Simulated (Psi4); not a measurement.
# SiN2H4Cl2 (SMILES N[Si](N)(Cl)Cl), step by step, part 2 of 2

Psi4 1.11. The steps go on from the part before.

## Step 3: A geometry optimisation at PBE0-D4/def2-TZVP (density fitting) (run 2)

The input, job.inp:

```
memory 5500 mb

molecule m {
  N      0.000362     1.387588    -0.517952
  Si    -0.061140    -0.315453    -0.330165
  N      0.166460    -0.688855     1.331247
  Cl    -1.857816    -1.260171    -0.829715
  Cl     1.355744    -1.047602    -1.676398
  H     -0.623410     1.970464     0.044349
  H      0.179203     1.793140    -1.438478
  H     -0.135258    -1.606351     1.667691
  H      1.037524    -0.391746     1.779583
  units angstrom
  symmetry c1
}

set reference rks
set scf_type df
set geom_maxiter 50
set max_force_g_convergence 0.0002

energy_value, wavefunction = opt("pbe0-d4/def2-TZVP", return_wfn=True)
```

Launch:

```bash
$ psi4 -n 2 job.inp job.out
```

job.out:

```text
Psi4 1.11 release

gradient() will perform analytic gradient computation.

   => Loading Basis Set <=

    Name: DEF2-TZVP
    Role: ORBITAL
    Keyword: BASIS

   => PBE0-D4(BJ,EEQ)ATM: Empirical Dispersion <=

        a1 =       0.400856
        a2 =       5.029288
       alp =      16.000000
        s6 =       1.000000
        s8 =       1.200655
        s9 =       1.000000
        ga =       3.000000
        gc =       2.000000
        wf =       6.000000

         ---------------------------------------------------------
                                   SCF
                              RKS Reference
                        2 Threads,   5245 MiB Core
         ---------------------------------------------------------

  ==> Geometry <==

    Molecular point group: c1
    Full point group: C1

    Geometry (in Angstrom), charge = 0, multiplicity = 1:

       Center              X                  Y                   Z               Mass
    ------------   -----------------  -----------------  -----------------  -----------------
         N            0.127098924484     1.987515660929     0.123938897238    14.003074004430
         SI           0.065596924484     0.284474660929     0.311725897238    27.976926534650
         N            0.293196924484    -0.088927339071     1.973137897238    14.003074004430
[... 5 lines of this table left out ...]
         H            1.164260924484     0.208181660929     2.421473897238     1.007825032230

  Running in c1 symmetry.

  Rotational constants: A =      0.08897  B =      0.06369  C =      0.05275 [cm^-1]
  Rotational constants: A =   2667.38151  B =   1909.51996  C =   1581.46901 [MHz]
  Nuclear repulsion =  369.504346237176321

  Charge       = 0
  Multiplicity = 1
  Electrons    = 66
  Nalpha       = 33
  Nbeta        = 33

  ==> Algorithm <==

  SCF Algorithm Type is DF.
  DIIS enabled.
  MOM disabled.
  Fractional occupation disabled.
  Guess Type is SAD.
  Energy threshold   = 1.00e-08
  Density threshold  = 1.00e-08
  Integral threshold = 1.00e-12

  ==> Primary Basis <==

  Basis Set: DEF2-TZVP
    Blend: DEF2-TZVP
    Number of shells: 77
    Number of basis functions: 197
    Number of Cartesian functions: 222
    Spherical Harmonics?: true
    Max angular momentum: 3

  ==> DFT Potential <==

   => LibXC <=

    Version 7.1.2

   => Composite Functional: PBE0-D4BJEEQATM <=

    PBE0-d4bjeeqatm Hyb-GGA Exchange-Correlation Functional

    Deriv               =              1
    GGA                 =           TRUE
    Meta                =          FALSE

    Exchange Hybrid     =           TRUE
    MP2 Hybrid          =          FALSE

   => Exchange Functionals <=

    0.7500   Perdew, Burke & Ernzerhof

   => Exact (HF) Exchange <=

    0.2500               HF

   => Correlation Functionals <=

    1.0000   Perdew, Burke & Ernzerhof

   => LibXC Density Thresholds  <==

    XC_HYB_GGA_XC_PBEH:  1.00E-15

   => Molecular Quadrature <=

    Radial Scheme          =       TREUTLER
    Pruning Scheme         =           NONE
    Nuclear Scheme         =       TREUTLER

    Blocking Scheme        =         OCTREE
    BS radius alpha        =              1
    Pruning alpha          =              1
    Radial Points          =             75
    Spherical Points       =            302
    Total Points           =         193011
    Total Blocks           =           1503
    Max Points             =            256
    Max Functions          =            183
    Weights Tolerance      =       1.00E-15

   => Loading Basis Set <=

    Name: (DEF2-TZVP AUX)
    Role: JKFIT
    Keyword: DF_BASIS_SCF

  ==> Integral Setup <==

  DFHelper Memory: AOs need 0.179 GiB; user supplied 3.099 GiB.
  SCF_SUBTYPE=INCORE selected. In-core MEM_DF algorithm will be used.
  Using in-core AOs.

  ==> MemDFJK: Density-Fitted J/K Matrices <==

    J tasked:                   Yes
    K tasked:                   Yes
    wK tasked:                   No
    Memory [MiB]:              3173
    Algorithm:                 Core
    Schwarz Cutoff:           1E-12
    Mask sparsity (%):       4.9576
    Fitting Condition:        1E-10

   => Auxiliary Basis Set <=

  Basis Set: (DEF2-TZVP AUX)
    Blend: DEF2-UNIVERSAL-JKFIT
    Number of shells: 188
    Number of basis functions: 610
    Number of Cartesian functions: 731
    Spherical Harmonics?: true
    Max angular momentum: 4

  Cached 100.0% of DFT collocation blocks in 0.742 [GiB].

  Minimum eigenvalue in the overlap matrix is 1.4939564829E-03.
  Reciprocal condition number of the overlap matrix is 2.3399310765E-04.
    Using symmetric orthogonalization.

  ==> Pre-Iterations <==

  SCF Guess: Superposition of Atomic Densities via on-the-fly atomic UHF (no occupation information).

   -------------------------
    Irrep   Nso     Nmo
   -------------------------
     A        197     197
   -------------------------
    Total     197     197
   -------------------------

  ==> Iterations <==

                           Total Energy        Delta E     RMS |[F,P]|

[... 2 lines left out ...]
   @DF-RKS iter   2: -1320.54314454004657    5.21508e-01   7.27751e-03 DIIS/ADIIS
[... 3 lines left out ...]
   @DF-RKS iter   6: -1321.53497343498680   -5.09437e-05   2.05246e-05 DIIS
[... 3 lines left out ...]
   @DF-RKS iter  10: -1321.53498230342052   -1.02841e-09   9.26867e-08 DIIS
[... 28 lines left out ...]
    Final Occupation by Irrep:
[... 11 lines left out ...]
    Two-Electron Energy =                 939.6062500879824029
[... 3 lines left out ...]
    Total Energy =                      -1321.5349823035664940
[... 90 lines left out ...]
    Weights Tolerance      =       1.00E-15
[... 56 lines left out ...]
	  Convergence Criteria              o    2.00e-04 *             o             o             o~
[... 140 lines left out ...]
   @DF-RKS iter   1: -1321.53672640228183    5.73183e-02   1.26428e-04 DIIS/ADIIS
[... 3 lines left out ...]
   @DF-RKS iter   5: -1321.53711281457436   -4.16376e-07   1.57995e-06 DIIS
[... 3 lines left out ...]
  Energy and wave function converged.
[... 17 lines left out ...]
    One-Electron Energy =               -2570.2327248422484445
[... 3 lines left out ...]
    VV10 Nonlocal Energy =                  0.0000000000000000
[... 17 lines left out ...]
 Dipole Z            :         -4.7539033            5.3808542            0.6269510
[... 97 lines left out ...]
	   Step    Total Energy     Delta E     Max Force     RMS Force      Max Disp      RMS Disp
[... 104 lines left out ...]
   @DF-RKS iter   0: -1321.54472300519137   -1.32154e+03   1.32743e-04
[... 3 lines left out ...]
   @DF-RKS iter   4: -1321.53724490924992   -2.56828e-07   1.29686e-06 DIIS
[... 3 lines left out ...]
   @DF-RKS iter   8: -1321.53724493230857   -1.15961e-11   4.99245e-09 DIIS
[... 17 lines left out ...]
    Nuclear Repulsion Energy =            375.0938918643591933
[... 3 lines left out ...]
    Empirical Dispersion Energy =          -0.0086165098504910
[... 17 lines left out ...]
 Dipole Y            :         -4.2747969            4.8534593            0.5786624
[... 93 lines left out ...]
	Measures of convergence in internal coordinates in au.
[... 107 lines left out ...]
                           Total Energy        Delta E     RMS |[F,P]|
[... 4 lines left out ...]
   @DF-RKS iter   3: -1321.53730499816515   -4.77153e-06   6.02478e-06 DIIS
[... 3 lines left out ...]
   @DF-RKS iter   7: -1321.53730557472977   -1.99407e-10   2.38838e-08 DIIS
[... 14 lines left out ...]
  @DF-RKS Final Energy: -1321.53730557473364
[... 6 lines left out ...]
    DFT Exchange-Correlation Energy =     -69.8431035494082693
[... 17 lines left out ...]
 Dipole X            :         -0.9826850            1.1260501            0.1433651
[... 92 lines left out ...]
	                                 ==> Convergence Check <==
[... 78 lines left out ...]
    Weights Tolerance      =       1.00E-15
[... 29 lines left out ...]
   @DF-RKS iter   2: -1321.53732516893820   -2.08655e-06   5.48491e-06 DIIS
[... 3 lines left out ...]
   @DF-RKS iter   6: -1321.53732571822070   -2.27601e-10   2.59157e-08 DIIS
[... 9 lines left out ...]
    Final Occupation by Irrep:
[... 11 lines left out ...]
    Two-Electron Energy =                 945.5028836437303426
[... 3 lines left out ...]
    Total Energy =                      -1321.5373257182343423
[... 59 lines left out ...]
    Weights Tolerance      =       1.00E-15
[... 56 lines left out ...]
	  Convergence Criteria              o    2.00e-04 *             o             o             o
[... 103 lines left out ...]
   @DF-RKS iter   1: -1321.53733075767309    7.95021e-05   1.01339e-05 DIIS
[... 3 lines left out ...]
   @DF-RKS iter   5: -1321.53733263584490   -3.29123e-09   1.19979e-07 DIIS
[... 3 lines left out ...]
  Energy and wave function converged.
[... 17 lines left out ...]
    Virtual:

      34A      0.024406    35A      0.052413    36A      0.056252
      37A      0.083767    38A      0.091023    39A      0.101444
      40A      0.104896    41A      0.123770    42A      0.170999
[... 51 lines of this table left out ...]
     196A     31.774216   197A     31.847684

    Final Occupation by Irrep:
              A
    DOCC [    33 ]
    NA   [    33 ]
    NB   [    33 ]

  @DF-RKS Final Energy: -1321.53733263609388

   => Energetics <=

    Nuclear Repulsion Energy =            375.2052323710248061
    One-Electron Energy =               -2572.3135285381049471
    Two-Electron Energy =                 945.4230818749606442
    DFT Exchange-Correlation Energy =     -69.8435000928897693
    Empirical Dispersion Energy =          -0.0086182510844998
    VV10 Nonlocal Energy =                  0.0000000000000000
    Total Energy =                      -1321.5373326360936517

Computation Completed

Properties will be evaluated at   0.000000,   0.000000,   0.000000 [a0]

Properties computed using the SCF density matrix

 Multipole Moments:

 ------------------------------------------------------------------------------------
     Multipole            Electronic (a.u.)      Nuclear  (a.u.)        Total (a.u.)
 ------------------------------------------------------------------------------------

 L = 1.  Multiply by 2.5417464519 to convert [e a0] to [Debye]
 Dipole X            :         -0.9917354            1.1355803            0.1438449
 Dipole Y            :         -4.2895876            4.9066649            0.6170773
 Dipole Z            :         -4.7866182            5.4761193            0.6895011
 Magnitude           :                                                    0.9364227

 ------------------------------------------------------------------------------------

	total time  =          5 seconds =       0.08 minutes

         ------------------------------------------------------------
                                   SCF GRAD
         ------------------------------------------------------------

  ==> Geometry <==

    Molecular point group: c1
    Full point group: C1

    Geometry (in Angstrom), charge = 0, multiplicity = 1:

       Center              X                  Y                   Z               Mass
    ------------   -----------------  -----------------  -----------------  -----------------
         N            0.115179757905     1.956507040198     0.128692283973    14.003074004430
         SI           0.064080143804     0.277740985404     0.309493904046    27.976926534650
         N            0.312414483383    -0.104207982108     1.936453558713    14.003074004430
[... 5 lines of this table left out ...]
         H            1.126273927442     0.245001472099     2.416206679417     1.007825032230

  Nuclear repulsion =  375.205232371024806

   => Molecular Quadrature <=

    Radial Scheme          =       TREUTLER
    Pruning Scheme         =           NONE
    Nuclear Scheme         =       TREUTLER

    Blocking Scheme        =         OCTREE
    BS radius alpha        =              1
    Pruning alpha          =              1
    Radial Points          =             75
    Spherical Points       =            302
    Total Points           =         192916
    Total Blocks           =           1512
    Max Points             =            256
    Max Functions          =            184
    Weights Tolerance      =       1.00E-15

  -Total Gradient:
     Atom            X                  Y                   Z
    ------   -----------------  -----------------  -----------------
       1        0.000010813928     0.000060853197     0.000028268569
       2       -0.000082588781    -0.000192106567    -0.000173863829
       3       -0.000038335204     0.000118796740     0.000089372285
[... 5 lines of this table left out ...]
       9       -0.000021315659    -0.000054626622    -0.000016650614

	total time  =          2 seconds =       0.03 minutes

    			-----------------------------------------

    			 OPTKING 3.0: for geometry optimizations

    			        with contributions from

    			-----------------------------------------

	                            ===> Fragment 1 <==

	 Z (Atomic Numbers)          Masses                          Geom
	       7.000000            14.003074          0.21765820  3.69726247  0.24319317
	      14.000000            27.976927          0.12109392  0.52485440  0.58485872
	       7.000000            14.003074          0.59037781 -0.19692455  3.65936688
[... 5 lines of this table left out ...]
	       1.000000             1.007825          2.12834927  0.46298568  4.56596889

	 - Coordinate -           - BOHR/RAD -       - ANG/DEG -
	 R(1,2)           =         3.192214           1.689247
	 R(1,6)           =         1.903210           1.007135
	 R(1,7)           =         1.901368           1.006160
[... 28 lines of this table left out ...]
	 D(5,2,3,9)       =         1.115674          63.923419

	        --- Internal Coordinate Step in ANG or DEG, aJ/ANG or AJ/DEG ---
	-------------------------------------------------------------------------------
	           Coordinate      Previous         Force          Change          New
	           ----------      --------        ------          ------        ------
	               R(1,2)       1.68925       -0.00029       -0.00020       1.68905
	               R(1,6)       1.00714        0.00048        0.00002       1.00715
	               R(1,7)       1.00616        0.00024       -0.00002       1.00614
[... 28 lines of this table left out ...]
	           D(5,2,3,9)      63.92342        0.00000        0.29828      64.22170
	-------------------------------------------------------------------------------

	                                 ==> Convergence Check <==

	Measures of convergence in internal coordinates in au.

	Criteria marked as inactive (o), active & met (*), and active & unmet ( ).

	----------------------------------------------------------------------------------------------
	   Step    Total Energy     Delta E     Max Force     RMS Force      Max Disp      RMS Disp
	----------------------------------------------------------------------------------------------
	  Convergence Criteria              o    2.00e-04 *             o             o             o
	----------------------------------------------------------------------------------------------
	     6   -1321.53733264   -6.92e-06 o    1.13e-04 *    5.36e-05 o    5.46e-03 o    2.43e-03 o  ~
	----------------------------------------------------------------------------------------------

Next Geometry in Ang
	Fragment 1 (Ang)

	    N   0.1146930629   1.9563701297   0.1285694865
	   Si   0.0641760073   0.2778101157   0.3096220364
	    N   0.3135257802  -0.1054470050   1.9357963122
[... 5 lines of this table left out ...]
	    H   1.1251011121   0.2462879338   2.4175264358

    Final optimized geometry and variables:
    Molecular point group: c1
    Full point group: C1

    Geometry (in Angstrom), charge = 0, multiplicity = 1:

    N            0.115179757905     1.956507040198     0.128692283973
    SI           0.064080143804     0.277740985404     0.309493904046
    N            0.312414483383    -0.104207982108     1.936453558713
[... 5 lines of this table left out ...]
    H            1.126273927442     0.245001472099     2.416206679417

    Psi4 run time: 0:00:47.86

[set-up sections that repeat, and orbital energies of the middle runs, are left out above]
```

Standard output:

```text
Optimizer: Optimization complete!
```

Run time: 49 s. Hardware: 2 threads of AMD EPYC 9R45 (Zen 5), shared host; peak memory 1.3 GiB.

The path in brief:

| step | energy from the first frame kept (eV) | largest force (eV/Å) |
| --- | --- | --- |
| 0 | 0.0000 | 0.6578 |
| 1 | -0.0580 | 0.1699 |
| 2 | -0.0616 | 0.0916 |
| 3 | -0.0632 | 0.0708 |
| 4 | -0.0638 | 0.0626 |
| 5 | -0.0640 | 0.0140 |

After the run. Bond lengths: N1–Si2 1.689 Å, Si2–N3 1.690 Å, Si2–Cl4 2.056 Å, Si2–Cl5 2.056 Å, N1–H6 1.007 Å, N1–H7 1.006 Å, N3–H8 1.006 Å, N3–H9 1.007 Å. Some angles: N1–Si2–N3 108.9°, N1–Si2–Cl4 116.7°, N1–Si2–Cl5 104.7°, N3–Si2–Cl4 104.7°, N3–Si2–Cl5 116.7°, Cl4–Si2–Cl5 105.6°, Si2–N1–H6 120.0°, Si2–N1–H7 120.7°, Si2–N3–H8 120.5°, Si2–N3–H9 119.9°.

Runs 3 to 8 aren't shown in full; the table further down has their settings and results.

## Step 4: A single-point energy at CCSD(T)/def2-TZVPP (density fitting, density fitting for correlation) (run 9)

The input, input.inp:

```
memory 5500 mb

molecule {
  0 1
  N     -0.011557     1.356579    -0.513199
  Si    -0.062657    -0.322187    -0.332397
  N      0.185678    -0.704136     1.294563
  Cl    -1.830148    -1.251141    -0.821481
  Cl     1.326318    -1.032974    -1.671196
  H     -0.598820     1.942106     0.058293
  H      0.192060     1.770297    -1.407479
  H     -0.133036    -1.582734     1.667413
  H      0.999537    -0.354926     1.774316
  symmetry c1
}

set globals {
  basis def2-TZVPP
  scf_type df
  num_frozen_docc 17
  cc_type df
}

result, w = energy("ccsd(t)", return_wfn=True)
```

Launch:

```bash
$ psi4 input.inp input.out -n 2
```

input.out (excerpt; [...] marks lines left out):

```text
[...]
  Running in c1 symmetry.
[...]
  Nuclear repulsion =  375.205198583671802
[...]
  Multiplicity = 1
[...]
  Nalpha       = 33
  Nbeta        = 33
[...]
    Number of basis functions: 244
[...]
   @DF-RHF iter   1: -1319.26385825178227   -3.69016e-01   2.70367e-03 ADIIS/DIIS
[...]
   @DF-RHF iter  11: -1319.44280314028742   -1.90994e-11   4.83636e-09 DIIS
[...]
  @DF-RHF Final Energy: -1319.44280314028742
   => Energetics <=
    Nuclear Repulsion Energy =            375.2051985836718018
    One-Electron Energy =               -2571.4406505513375123
    Two-Electron Energy =                 876.7926488273781160
    Total Energy =                      -1319.4428031402874240
[...]
      * MP2 total energy:                 -1320.363650532604
[...]
      * CCSD total energy:                -1320.412278507393
[...]
      * CCSD(T) total energy               -1320.451967134144
[...]
```

Run time: 14 min. Hardware: 2 threads of AMD EPYC 9R45 (Zen 5), shared host; peak memory 0.94 GiB.

## Step 5: The energy at MP2/def2-QZVPP (density fitting, density fitting for correlation) (run 10)

The input, job.in:

```
memory 5500 MB

molecule {
  0 1
  N     -0.011557     1.356579    -0.513199
  Si    -0.062657    -0.322187    -0.332397
  N      0.185678    -0.704136     1.294563
  Cl    -1.830148    -1.251141    -0.821481
  Cl     1.326318    -1.032974    -1.671196
  H     -0.598820     1.942106     0.058293
  H      0.192060     1.770297    -1.407479
  H     -0.133036    -1.582734     1.667413
  H      0.999537    -0.354926     1.774316
  symmetry c1
}

set globals {
  basis def2-QZVPP
  reference rhf
  scf_type df
  num_frozen_docc 17
}

e_tot = energy("mp2")
print_variables()
```

Launch:

```bash
$ psi4 job.in job.out -n 2
```

job.out (excerpt; [...] marks lines left out):

```text
[...]
  Running in c1 symmetry.
[...]
  Nuclear repulsion =  375.205198583671802
[...]
  Multiplicity = 1
[...]
  Nalpha       = 33
  Nbeta        = 33
[...]
    Number of basis functions: 444
[...]
   @DF-RHF iter   1: -1319.29131545825044   -3.87149e-01   1.56147e-03 ADIIS/DIIS
[...]
   @DF-RHF iter  11: -1319.48323182946524   -2.36469e-11   3.04692e-09 DIIS
[...]
  @DF-RHF Final Energy: -1319.48323182946524
   => Energetics <=
    Nuclear Repulsion Energy =            375.2051985836718018
    One-Electron Energy =               -2571.4619581125980403
    Two-Electron Energy =                 876.7735276994609421
    Total Energy =                      -1319.4832318294652396
[...]
```

Wall time 9.3 s (2 threads of AMD EPYC 9R45 (Zen 5), shared host); peak memory 1.9 GiB.

## Step 6: All runs side by side

| run | level | geom maxiter | max force g convergence | energy (Eh) | dipole moment (D) | HOMO energy (eV) | LUMO energy (eV) | wall time |
| --- | --- | --- | --- | --- | --- | --- | --- | --- |
| 1 | PBE-D4/def2-SVP (density fitting) | 60 | 0.0005 | -1320.858979 | 2.37 | -6.27 | 0.11 | 21 s |
| 2 | PBE0-D4/def2-TZVP (density fitting) | 50 | 0.0002 | -1321.537333 | 2.38 | -7.99 | 0.66 | 49 s |
| 3 | PBE0-D4/def2-TZVP (density fitting) | – | – | -1321.537333 | 2.38 | – | – | 7.3 min |
| 4 | PBE-D4/def2-TZVPP (density fitting) | – | – | -1321.430451 | 2.37 | -6.53 | -0.22 | 17 s |
| 5 | r2SCAN-D4/def2-TZVPP (density fitting) | – | – | -1321.941444 | 2.41 | -6.87 | 0.42 | 38 s |
| 6 | B3LYP-D4/def2-TZVPP (density fitting) | – | – | -1322.147067 | 2.35 | -7.73 | 0.30 | 14 s |
| 7 | PBE0-D4/def2-TZVPP (density fitting) | – | – | -1321.540956 | 2.39 | -8.00 | 0.65 | 14 s |
| 8 | wB97M-V/def2-TZVPP (density fitting) | – | – | -1321.982656 | 2.34 | -10.40 | 2.07 | 42 s |
| 9 | CCSD(T)/def2-TZVPP (density fitting, density fitting for correlation) | – | – | -1320.451967 | – | -11.52 | 3.33 | 14 min |
| 10 | MP2/def2-QZVPP (density fitting, density fitting for correlation) | – | – | -1320.485100 | – | -11.55 | 2.54 | 9.3 s |

## Step 7: Summary of results

What follows sums up all 2 parts.

| quantity | value |
| --- | --- |
| run 10, MP2/def2-QZVPP: total energy | -1320.48510 Eh |
| run 10, MP2/def2-QZVPP: HOMO energy (Hartree–Fock orbitals) | -11.55 eV |
| run 10, MP2/def2-QZVPP: LUMO energy (Hartree–Fock orbitals) | 2.54 eV |
| run 10, MP2/def2-QZVPP: HOMO–LUMO gap (Hartree–Fock orbitals) | 14.09 eV |
| run 10, MP2/def2-QZVPP: correlation energy (17 core orbitals frozen) | -1001.9 mEh |

Over runs 3, 4, 5, 6, 7, 8 the dipole moment (its size) runs from 2.34 D (wB97M-V/def2-TZVPP) to 2.41 D (r2SCAN-D4/def2-TZVPP). Over runs 4, 5, 6, 7, 8 the HOMO–LUMO gap runs from 6.31 eV (PBE-D4/def2-TZVPP) to 12.47 eV (wB97M-V/def2-TZVPP). Totals of different functionals can't be ranked against each other. All runs together took 25 min, the longest 14 min.
